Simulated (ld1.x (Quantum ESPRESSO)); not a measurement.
# A PAW potential for rubidium, from input to tests

Task: generate the file, and judge it by its errors in other configurations, its logarithmic derivatives, its ghosts and its cutoff.

Method: ld1.x (Quantum ESPRESSO) 7.5, PBEsol, scalar-relativistic.

### 1 The atom and the settings

The settings as typed:

- element: rubidium (Rb, Z = 37)
- type: PAW
- frozen core: [Ar] 3d10
- valence charge: 9
- reference configuration: 4s2 4p6 5s1 5p0
- partial waves: 4s (bound): rcut 1.90, rcutus 2.10 bohr; 5s (bound): rcut 1.90, rcutus 2.10 bohr; 4p (bound): rcut 2.65, rcutus 3.35 bohr; 5p (bound, empty): rcut 2.65, rcutus 3.35 bohr; 4d channel at 0.2 Ry: rcut 2.45, rcutus 3.20 bohr; 4d channel at 1.05 Ry: rcut 2.45, rcutus 3.20 bohr; 4f channel at 0.25 Ry: rcut 2.50, rcutus 2.80 bohr
- local potential: all-electron potential smoothed inside 3.30 bohr (lloc = -1)
- core correction: Bessel-smoothed model core inside 2.06 bohr
- augmentation charge: PSQ, inside the norm-conserving radii

An earlier all-electron run gives the scale for the radii.

All-electron outer shells of the reference configuration (PBEsol, scalar-relativistic, ld1.x):

| shell | level (eV) | outermost node (bohr) | outermost maximum (bohr) |
| --- | --- | --- | --- |
| 3p | -224.65 | 0.19 | 0.44 |
| 3d | -103.99 | – | 0.39 |
| 4s | -31.91 | 0.62 | 1.25 |
| 4p | -15.98 | 0.64 | 1.42 |
| 5s | -2.22 | 1.79 | 4.43 |
| 5p | -0.74 | 2.20 | 6.14 |

### 2 The generation run

Contents of Rb.in:

```
 &input
   title='Rb', zed=37., rel=1, dft='PBESOL', iswitch=3,
   config='[Kr] 4d-2 4f-2 5s1 5p0',
   nld=4, rlderiv=3.65, eminld=-4.0, emaxld=5.0, deld=0.02
 /
 &inputp
   pseudotype=3, lpaw=.true., tm=.true., lloc=-1, rcloc=3.30,
   nlcc=.true., new_core_ps=.true., rcore=2.06,
   which_augfun='PSQ', rmatch_augfun_nc=.true.,
   file_pseudopw='Rb.UPF', file_wfcaegen='ae.wfc', file_wfcncgen='nc.wfc', file_beta='beta', file_chi='chi', file_wfcusgen='us.wfc'
 /
7
4S  1  0   2.00   0.00  1.90  2.10  0.0
5S  2  0   1.00   0.00  1.90  2.10  0.0
4P  2  1   6.00   0.00  2.65  3.35  0.0
5P  3  1   0.00   0.00  2.65  3.35  0.0
4D  3  2  -2.00   0.20  2.45  3.20  0.0
4D  3  2  -2.00   1.05  2.45  3.20  0.0
4F  4  3  -2.00   0.25  2.50  2.80  0.0
 &test
   configts(1)='4s2 4p6 5s1 5p0'
 /
```

The run is started by

```bash
$ ld1.x < Rb.in > Rb.out
```

What the program wrote to Rb.out (without the banner and most projector matrices):

```text
     Program LD1 v.7.5

     !!!!!!!!!!!!!!!!!!! WARNING !!!!!!!!!!!!!!!!!!!!!!!
     Message from routine ld1_readin:
     US requires at least two energies per channel 4F
     !!!!!!!!!!!!!!!!!!!!!!!!!!!!!!!!!!!!!!!!!!!!!!!!!!!
     --------------------------- All-electron run ----------------------------

     Rb
     scalar relativistic calculation

     atomic number is 37.00
     dft =PBESOL   lsd =0 sic =0 latt =0  beta=0.20 tr2=1.0E-14
     Exchange-correlation= PBESOL
                           (   1   4  10   8   0   0   0)
     mesh =1219 r(mesh) = 100.89517 a.u. xmin = -7.00 dx = 0.01250
     1 Ry =  13.60569312 eV, c = 137.03599908

     n l     nl                  e(Ry)          e(Ha)          e(eV)
     1 0     1S 1( 2.00)     -1104.1761      -552.0880    -15023.0808
     2 0     2S 1( 2.00)      -147.5052       -73.7526     -2006.9111
     2 1     2P 1( 6.00)      -130.7933       -65.3966     -1779.5330
     3 0     3S 1( 2.00)       -21.8699       -10.9349      -297.5545
     3 1     3P 1( 6.00)       -16.5117        -8.2559      -224.6534
     4 0     4S 1( 2.00)        -2.3450        -1.1725       -31.9055
     4 1     4P 1( 6.00)        -1.1744        -0.5872       -15.9783
     3 2     3D 1(10.00)        -7.6431        -3.8216      -103.9899
     5 0     5S 1( 1.00)        -0.1633        -0.0817        -2.2222
     5 1     5P 1( 0.00)        -0.0542        -0.0271        -0.7372

     final scf error:  4.3E-15 reached in  36 iterations

     Etot =   -5958.688803 Ry,   -2979.344401 Ha,  -81072.091264 eV

     Ekin =    6102.143159 Ry,    3051.071580 Ha,   83023.887220 eV
     Encl =  -14364.473601 Ry,   -7182.236801 Ha, -195438.619689 eV
     Eh   =    2501.207354 Ry,    1250.603677 Ha,   34030.659695 eV
     Exc  =    -197.565715 Ry,     -98.782857 Ha,   -2688.018490 eV

     normalization and overlap integrals

     s(1S/1S) =  1.000000  <r> =   0.0403  <r2> =    0.0022  r(max) =   0.0264
     s(2S/2S) =  1.000000  <r> =   0.1779  <r2> =    0.0373  r(max) =   0.1498
     s(2P/2P) =  1.000000  <r> =   0.1552  <r2> =    0.0294  r(max) =   0.1196
     s(3S/3S) =  1.000000  <r> =   0.5110  <r2> =    0.2999  r(max) =   0.4500
     s(3P/3P) =  1.000000  <r> =   0.5191  <r2> =    0.3150  r(max) =   0.4444
     s(4S/4S) =  1.000000  <r> =   1.4551  <r2> =    2.4163  r(max) =   1.2543
     s(4P/4P) =  1.000000  <r> =   1.7257  <r2> =    3.4616  r(max) =   1.4213
     s(3D/3D) =  1.000000  <r> =   0.5255  <r2> =    0.3385  r(max) =   0.3922
     s(5S/5S) =  1.000000  <r> =   5.2495  <r2> =   31.6614  r(max) =   4.4330
     s(5P/5P) =  1.000000  <r> =   7.5310  <r2> =   65.6566  r(max) =   6.1354

     ------------------------ End of All-electron run ------------------------

     --------------------- Generating PAW atomic setup --------------------

      Generating local potential from pseudized AE potential:
      Matching radius rcloc =   3.3000

      Local pseudo, rcloc= 3.284 Estimated cut-off energy=     2.30 Ry

      Computing core charge for nlcc:

       r > 2.07 : true rho core
      Core charge pseudized with two Bessel functions
      Integrated core pseudo-charge :   0.22
      Wfc-us  4S rcutus= 2.094  Estimated cut-off energy=    12.00 Ry
      Wfc-us  5S rcutus= 2.094  Estimated cut-off energy=    23.10 Ry
      Wfc-us  4P rcutus= 3.367  Estimated cut-off energy=     7.66 Ry
      Wfc-us  5P rcutus= 3.367  Estimated cut-off energy=    14.47 Ry
      Wfc-us  4D rcutus= 3.203  Estimated cut-off energy=    11.12 Ry
      Wfc-us  4D rcutus= 3.203  Estimated cut-off energy=    18.32 Ry
      Wfc-us  4F rcutus= 2.827  Estimated cut-off energy=    17.60 Ry

     Required augmentation: PSQ   radius:    3.350000

     Q pseudized with Bessel functions
     Expected ecutrho=     114.0287 due to l1=  0   l2=  3

     Estimated PAW energy = -236.086456 Ryd

     The PAW screened D coefficients
    -0.70432    -0.09182     0.00000     0.00000     0.00000     0.00000
     0.00000
    -0.09182    -0.04241     0.00000     0.00000     0.00000     0.00000
     0.00000
     0.00000     0.00000    -1.07440    -0.09659     0.00000     0.00000
     0.00000
     0.00000     0.00000    -0.09659    -0.25217     0.00000     0.00000
     0.00000
     0.00000     0.00000     0.00000     0.00000    -0.07824    -0.10334
     0.00000
     0.00000     0.00000     0.00000     0.00000    -0.10334    -0.22615
     0.00000
     0.00000     0.00000     0.00000     0.00000     0.00000     0.00000
    -0.05223

     The PAW descreened D coefficients (US)
    -1.60397    -0.42036     0.00000     0.00000     0.00000     0.00000
     0.00000
    -0.42036    -0.14779     0.00000     0.00000     0.00000     0.00000
     0.00000
     0.00000     0.00000     0.55135    -0.20121     0.00000     0.00000
     0.00000
     0.00000     0.00000    -0.20121    -0.75085     0.00000     0.00000
     0.00000
     0.00000     0.00000     0.00000     0.00000     0.01287     0.06336
     0.00000
     0.00000     0.00000     0.00000     0.00000     0.06336    -0.02325
     0.00000
     0.00000     0.00000     0.00000     0.00000     0.00000     0.00000
    -0.02039

     ------------------- End of pseudopotential generation -------------------

     [... the all-electron block is printed once more ...]


     Computing logarithmic derivative in   3.65228
     Message from routine run_pseudo:
     Warning: convergence not achieved
     Computing logarithmic derivative in   3.65228
     Computing the partial wave expansion
     R is outside the sphere for l=    0 j= 0.00
     R is outside the sphere for l=    0 j= 0.00
     R is outside the sphere for l=    1 j= 0.00
     R is outside the sphere for l=    1 j= 0.00
     R is outside the sphere for l=    2 j= 0.00
     R is outside the sphere for l=    2 j= 0.00
     R is outside the sphere for l=    3 j= 0.00

     ---------------------- Testing the pseudopotential ----------------------

     Rb
     scalar relativistic calculation

     atomic number is 37.00   valence charge is  9.00
     dft = SLA  PW   PSX  PSC   lsd =0 sic =0 latt =0  beta=0.20 tr2=1.0E-14
     mesh =1219 r(mesh) = 100.89517 xmin = -7.00 dx = 0.01250

     n l     nl             e AE (Ry)        e PS (Ry)    De AE-PS (Ry)
     1 0     4S   1( 2.00)       -2.34501       -2.34501       -0.00001
     2 1     4P   1( 6.00)       -1.17438       -1.17438       -0.00001
     2 0     5S   1( 1.00)       -0.16333       -0.16332       -0.00000
     3 1     5P   1( 0.00)       -0.05418       -0.05418       -0.00000

     eps = 9.9E-13  iter =201

     Etot =   -5958.688803 Ry,   -2979.344401 Ha,  -81072.091264 eV
     Etotps =  -236.086456 Ry,    -118.043228 Ha,   -3212.119867 eV

     Ekin =      75.720569 Ry,      37.860284 Ha,    1030.230821 eV
     Encl =    -152.865895 Ry,     -76.432948 Ha,   -2079.846457 eV
     Ehrt =      38.624606 Ry,      19.312303 Ha,     525.514539 eV
     Ecxc =    -197.565736 Ry,     -98.782868 Ha,   -2688.018770 eV
     (Ecc =      -0.097631 Ry,      -0.048816 Ha,      -1.328340 eV)

     ---------------------- End of pseudopotential test ----------------------
```

Wall time 9 s (1 thread, shared host). This counts the later configuration tests of the new file too.

All-electron and pseudo partial waves u(r) = r·R(r), from the program's wave files:

| r (bohr) | 5s AE | 5s PS | 4s AE | 4s PS |
| --- | --- | --- | --- | --- |
| 0.168 | -0.0463 | -0.1003 | 0.1920 | 0.2859 |
| 0.335 | 0.1089 | -0.1879 | -0.4469 | 0.5479 |
| 0.503 | 0.0714 | -0.2538 | -0.3178 | 0.7699 |
| 0.670 | -0.0477 | -0.2910 | 0.1520 | 0.9350 |
| 0.838 | -0.1462 | -0.2985 | 0.5701 | 1.0377 |
| 1.005 | -0.1941 | -0.2786 | 0.8251 | 1.0766 |
| 1.172 | -0.1959 | -0.2371 | 0.9335 | 1.0590 |
| 1.340 | -0.1636 | -0.1802 | 0.9371 | 0.9960 |
| 1.508 | -0.1099 | -0.1148 | 0.8765 | 0.9023 |
| 1.675 | -0.0457 | -0.0463 | 0.7840 | 0.7936 |
| 1.842 | 0.0222 | 0.0224 | 0.6799 | 0.6822 |
| 2.010 | 0.0893 | 0.0894 | 0.5761 | 0.5762 |
| 2.178 | 0.1523 | 0.1523 | 0.4801 | 0.4801 |
| 2.345 | 0.2092 | 0.2092 | 0.3955 | 0.3955 |
| 2.512 | 0.2597 | 0.2597 | 0.3228 | 0.3228 |
| 2.680 | 0.3038 | 0.3038 | 0.2610 | 0.2610 |
| 2.848 | 0.3416 | 0.3416 | 0.2098 | 0.2098 |
| 3.015 | 0.3732 | 0.3732 | 0.1680 | 0.1680 |
| 3.182 | 0.3994 | 0.3994 | 0.1340 | 0.1340 |
| 3.350 | 0.4209 | 0.4209 | 0.1064 | 0.1064 |
| 3.518 | 0.4380 | 0.4380 | 0.0843 | 0.0843 |
| 3.685 | 0.4512 | 0.4512 | 0.0667 | 0.0667 |
| 3.852 | 0.4611 | 0.4611 | 0.0527 | 0.0527 |
| 4.020 | 0.4680 | 0.4680 | 0.0416 | 0.0416 |
| 4.188 | 0.4723 | 0.4723 | 0.0328 | 0.0328 |
| 4.355 | 0.4742 | 0.4742 | 0.0258 | 0.0258 |

### 3 Transferability test

Contents of Rb.test.in:

```
 &input
   title='Rb', zed=37., rel=1, dft='PBESOL', iswitch=2,
   config='[Kr] 4d-2 4f-2 5s1 5p0'
 /
 &test
   file_pseudo='Rb.UPF', nconf=6,
   configts(1)='4s2 4p6 5s1 5p0',
   configts(2)='4s2 4p6 5s0 5p0',
   configts(3)='4s2 4p6 5s0.5 5p0',
   configts(4)='4s2 4p6 5s0 5p1',
   configts(5)='4s1 4p6 5s1 5p0',
   configts(6)='4s2 4p5 5s1 5p0'
 /
```

The run is started by

```bash
$ ld1.x < Rb.test.in > Rb.test.out
```

Rb.test.out, the pseudopotential blocks, each with the warnings that came before it:

```text
     Warning: convergence not achieved
     ---------------------- Testing the pseudopotential ----------------------

     Rb
     scalar relativistic calculation

     atomic number is 37.00   valence charge is  9.00
     dft =SLA  PW   PSX  PSC   lsd =0 sic =0 latt =0  beta=0.20 tr2=1.0E-14
     mesh =1219 r(mesh) = 100.89517 xmin = -7.00 dx = 0.01250

     n l     nl             e AE (Ry)        e PS (Ry)    De AE-PS (Ry)
     1 0     4S   1( 2.00)       -2.34501       -2.34501       -0.00001
     2 1     4P   1( 6.00)       -1.17438       -1.17438       -0.00001
     2 0     5S   1( 1.00)       -0.16333       -0.16332       -0.00000
     3 1     5P   1( 0.00)       -0.05418       -0.05418       -0.00000

     eps = 1.2E-12  iter =201

     Etot =   -5958.688803 Ry,   -2979.344401 Ha,  -81072.091263 eV
     Etotps =  -236.086456 Ry,    -118.043228 Ha,   -3212.119867 eV

     Ekin =      75.720569 Ry,      37.860284 Ha,    1030.230821 eV
     Encl =    -152.865895 Ry,     -76.432948 Ha,   -2079.846457 eV
     Ehrt =      38.624606 Ry,      19.312303 Ha,     525.514539 eV
     Ecxc =    -197.565736 Ry,     -98.782868 Ha,   -2688.018770 eV
     (Ecc =      -0.097631 Ry,      -0.048816 Ha,      -1.328340 eV)

     ---------------------- End of pseudopotential test ----------------------

     Warning: convergence not achieved
     ---------------------- Testing the pseudopotential ----------------------

     Rb
     scalar relativistic calculation

     atomic number is 37.00   valence charge is  9.00
     dft =SLA  PW   PSX  PSC   lsd =0 sic =0 latt =0  beta=0.20 tr2=1.0E-14
     mesh =1219 r(mesh) = 100.89517 xmin = -7.00 dx = 0.01250

     n l     nl             e AE (Ry)        e PS (Ry)    De AE-PS (Ry)
     1 0     4S   1( 2.00)       -2.76499       -2.76494       -0.00005
     2 1     4P   1( 6.00)       -1.59061       -1.59058       -0.00003
     2 0     5S   1( 0.00)       -0.43469       -0.43467       -0.00002
     3 1     5P   1( 0.00)       -0.25811       -0.25821        0.00010

     eps = 6.3E-13  iter =201

     Etot =   -5958.389741 Ry,   -2979.194870 Ha,  -81068.022321 eV
     Etotps =  -235.787389 Ry,    -117.893695 Ha,   -3208.050858 eV
     dEtot_ae =       0.299062 Ry
     dEtot_ps =       0.299067 Ry,   Delta E=      -0.000005 Ry

     Ekin =      75.420994 Ry,      37.710497 Ha,    1026.154903 eV
     Encl =    -148.935358 Ry,     -74.467679 Ha,   -2026.368770 eV
     Ehrt =      35.092084 Ry,      17.546042 Ha,     477.452130 eV
     Ecxc =    -197.365110 Ry,     -98.682555 Ha,   -2685.289120 eV
     (Ecc =      -0.097631 Ry,      -0.048816 Ha,      -1.328340 eV)

     ---------------------- End of pseudopotential test ----------------------

     Warning: convergence not achieved
     ---------------------- Testing the pseudopotential ----------------------

     Rb
     scalar relativistic calculation

     atomic number is 37.00   valence charge is  9.00
     dft =SLA  PW   PSX  PSC   lsd =0 sic =0 latt =0  beta=0.20 tr2=1.0E-14
     mesh =1219 r(mesh) = 100.89517 xmin = -7.00 dx = 0.01250

     n l     nl             e AE (Ry)        e PS (Ry)    De AE-PS (Ry)
     1 0     4S   1( 2.00)       -2.54021       -2.54020       -0.00002
     2 1     4P   1( 6.00)       -1.36837       -1.36835       -0.00001
     2 0     5S   1( 0.50)       -0.29712       -0.29711       -0.00000
     3 1     5P   1( 0.00)       -0.16081       -0.16082        0.00001

     eps = 5.1E-13  iter =201

     Etot =   -5958.574056 Ry,   -2979.287028 Ha,  -81070.530057 eV
     Etotps =  -235.971707 Ry,    -117.985853 Ha,   -3210.558630 eV
     dEtot_ae =       0.114747 Ry
     dEtot_ps =       0.114749 Ry,   Delta E=      -0.000002 Ry

     Ekin =      75.605882 Ry,      37.802941 Ha,    1028.670422 eV
     Encl =    -151.050474 Ry,     -75.525237 Ha,   -2055.146397 eV
     Ehrt =      36.938828 Ry,      18.469414 Ha,     502.578356 eV
     Ecxc =    -197.465942 Ry,     -98.732971 Ha,   -2686.661012 eV
     (Ecc =      -0.097631 Ry,      -0.048816 Ha,      -1.328340 eV)

     ---------------------- End of pseudopotential test ----------------------

     Warning: convergence not achieved
     ---------------------- Testing the pseudopotential ----------------------

     Rb
     scalar relativistic calculation

     atomic number is 37.00   valence charge is  9.00
     dft =SLA  PW   PSX  PSC   lsd =0 sic =0 latt =0  beta=0.20 tr2=1.0E-14
     mesh =1219 r(mesh) = 100.89517 xmin = -7.00 dx = 0.01250

     n l     nl             e AE (Ry)        e PS (Ry)    De AE-PS (Ry)
     1 0     4S   1( 2.00)       -2.45284       -2.45219       -0.00066
     2 1     4P   1( 6.00)       -1.27989       -1.27936       -0.00053
     2 0     5S   1( 0.00)       -0.20920       -0.20913       -0.00007
     3 1     5P   1( 1.00)       -0.09748       -0.09746       -0.00001

     eps = 4.7E-13  iter =201

     Etot =   -5958.579114 Ry,   -2979.289557 Ha,  -81070.598870 eV
     Etotps =  -235.976789 Ry,    -117.988394 Ha,   -3210.627774 eV
     dEtot_ae =       0.109689 Ry
     dEtot_ps =       0.109667 Ry,   Delta E=       0.000022 Ry

     Ekin =      75.640406 Ry,      37.820203 Ha,    1029.140156 eV
     Encl =    -151.828641 Ry,     -75.914320 Ha,   -2065.733894 eV
     Ehrt =      37.717112 Ry,      18.858556 Ha,     513.167450 eV
     Ecxc =    -197.505666 Ry,     -98.752833 Ha,   -2687.201486 eV
     (Ecc =      -0.097631 Ry,      -0.048816 Ha,      -1.328340 eV)

     ---------------------- End of pseudopotential test ----------------------
```

2 tests gave no usable energy difference (4s1 4p6 5s1 5p0; 4s2 4p5 5s1 5p0); the test run stopped with "negative rho".

Energies count from the reference configuration 4s2 4p6 5s1 5p0; the error is all-electron less pseudo. A star marks tests that logged a warning.

| valence configuration | charge | ΔE all-electron (eV) | error AE − PS (meV) |
| --- | --- | --- | --- |
| 4s2 4p6 5s0 5p0 * | +1 | 4.069 | -0.1 |
| 4s2 4p6 5s0.5 5p0 * | +0.5 | 1.561 | 0.0 |
| 4s2 4p6 5s0 5p1 * | 0 | 1.492 | +0.3 |

### 4 Scattering by logarithmic derivatives

Taken from the files of the generation run. The phase is arctan(r·u′/u) with u = r·R, unwrapped, with energies in Ry. A pole is an energy at which the radial function vanishes at the test radius. The pseudo phase is shifted by a multiple of π to meet the all-electron one at the reference energy. Levels narrower than the energy grid can be missing from the poles. The last column is the largest difference on the grid between −1 and +1 Ry.

| channel | radius (bohr) | reference (Ry) | poles AE | poles PS | window around the reference with phases within 0.05 rad (Ry) | largest difference near zero (rad) |
| --- | --- | --- | --- | --- | --- | --- |
| s | 3.65 | -0.16 | -2.33, 1.34 | -2.33, 1.34 | below 3.2 | 0.000 |
| p | 3.65 | -0.05 | -1.12, 2.10 | -1.12, 1.73 | below 0.5 | 0.067 |
| d | 3.65 | 0.20 | 0.60, 3.61 | 0.60, 3.62 | the whole range | 0.000 |
| f | 3.65 | 0.25 | 2.15 | 2.21 | below 2.8 | 0.002 |

Phases (rad) along the scan:

| E (Ry) | p AE | p PS | s AE | s PS |
| --- | --- | --- | --- | --- |
| -4.00 | 1.428 | 1.427 | 1.424 | 1.424 |
| -3.52 | 1.417 | 1.417 | 1.412 | 1.412 |
| -3.04 | 1.404 | 1.403 | 1.396 | 1.396 |
| -2.56 | 1.386 | 1.384 | 1.359 | 1.359 |
| -2.08 | 1.357 | 1.356 | -1.760 | -1.760 |
| -1.60 | 1.295 | 1.293 | -1.809 | -1.809 |
| -1.12 | -1.561 | -1.562 | -1.875 | -1.875 |
| -0.64 | -1.833 | -1.833 | -2.018 | -2.018 |
| -0.16 | -1.989 | -1.989 | -2.599 | -2.599 |
| 0.32 | -2.504 | -2.514 | -4.198 | -4.198 |
| 0.80 | -4.071 | -4.137 | -4.577 | -4.577 |
| 1.28 | -4.519 | -4.571 | -4.702 | -4.702 |
| 1.76 | -4.656 | -4.719 | -4.780 | -4.780 |
| 2.24 | -4.732 | -4.836 | -4.857 | -4.860 |
| 2.72 | -4.795 | -5.037 | -4.983 | -4.991 |
| 3.20 | -4.872 | -6.118 | -5.392 | -5.453 |
| 3.68 | -5.022 | -7.453 | -7.095 | -7.192 |
| 4.16 | -5.685 | -7.665 | -7.593 | -7.619 |
| 4.64 | -7.346 | -7.744 | -7.722 | -7.737 |

### 5 Plane-wave convergence, by spherical Bessel functions

This step uses the generator's waves and projectors in a separate script. Basis: spherical Bessel functions vanishing at 20 bohr, q² up to the cutoff; potential fixed at the reference.

All-electron valence levels (Ry): 4s -2.3450, 5s -0.1633, 4p -1.1744, 5p -0.0542. The lowest levels of each channel (Ry) by cutoff; the last column sums, over occupied levels, occupation times the distance from the level at 400 Ry. A positive value at high cutoff is not a bound level.

| cutoff (Ry) | s #1 | s #2 | p #1 | p #2 | d #1 | f #1 | Σ f·Δε (mRy) |
| --- | --- | --- | --- | --- | --- | --- | --- |
| 8 | -2.3338 | -0.1598 | -1.1743 | -0.0459 | 0.0048 | 0.0832 | 27.0 |
| 10 | -2.3422 | -0.1616 | -1.1743 | -0.0513 | 0.0048 | 0.0832 | 8.2 |
| 12 | -2.3445 | -0.1627 | -1.1744 | -0.0535 | 0.0048 | 0.0832 | 2.2 |
| 15 | -2.3449 | -0.1632 | -1.1744 | -0.0536 | 0.0047 | 0.0832 | 0.8 |
| 18 | -2.3449 | -0.1635 | -1.1744 | -0.0537 | 0.0047 | 0.0832 | 0.4 |
| 21 | -2.3449 | -0.1635 | -1.1744 | -0.0538 | 0.0047 | 0.0832 | 0.2 |
| 400 | -2.3450 | -0.1635 | -1.1744 | -0.0538 | 0.0047 | 0.0832 | 0.0 |

The sum stays within 10 mRy from 10 Ry and within 1 mRy from 15 Ry. The sum leaves out empty levels, which can need more. Ghost test: no level below the all-electron spectrum of its channel (s, p, d, f tested).

### 6 Summary of results

| quantity | value |
| --- | --- |
| cutoffs for 10 and 1 mRy, occupied levels | 10 Ry and 15 Ry |
| bound ghosts | none found |
| largest test error (AE − PS) | +0.3 meV, for 4s2 4p6 5s0 5p1 (one of 4 tests with a warning) (2 tests unsolved) |
| largest phase difference near zero energy, channels read | 0.067 rad |
| lowest eigenvalue of the overlap (Bessel basis) | 0.091 (p) |
| density cutoff estimated by the generator | 114 Ry |

The worst unpolarised test, 4s2 4p6 5s0 5p1, is off by 0.3 meV on 1.5 eV; by total energies transferability rates as very good where solved. The test run broke off, so later configurations gave nothing; the verdict rests on few tests. By its cutoff, 10 Ry for the looser tolerance, it is soft on the atom at that tolerance. It is free of bound ghosts as far as tested. Of the channels read, p scatters worst near zero energy, by up to 0.07 rad. All of this concerns the isolated atom, not yet a solid.
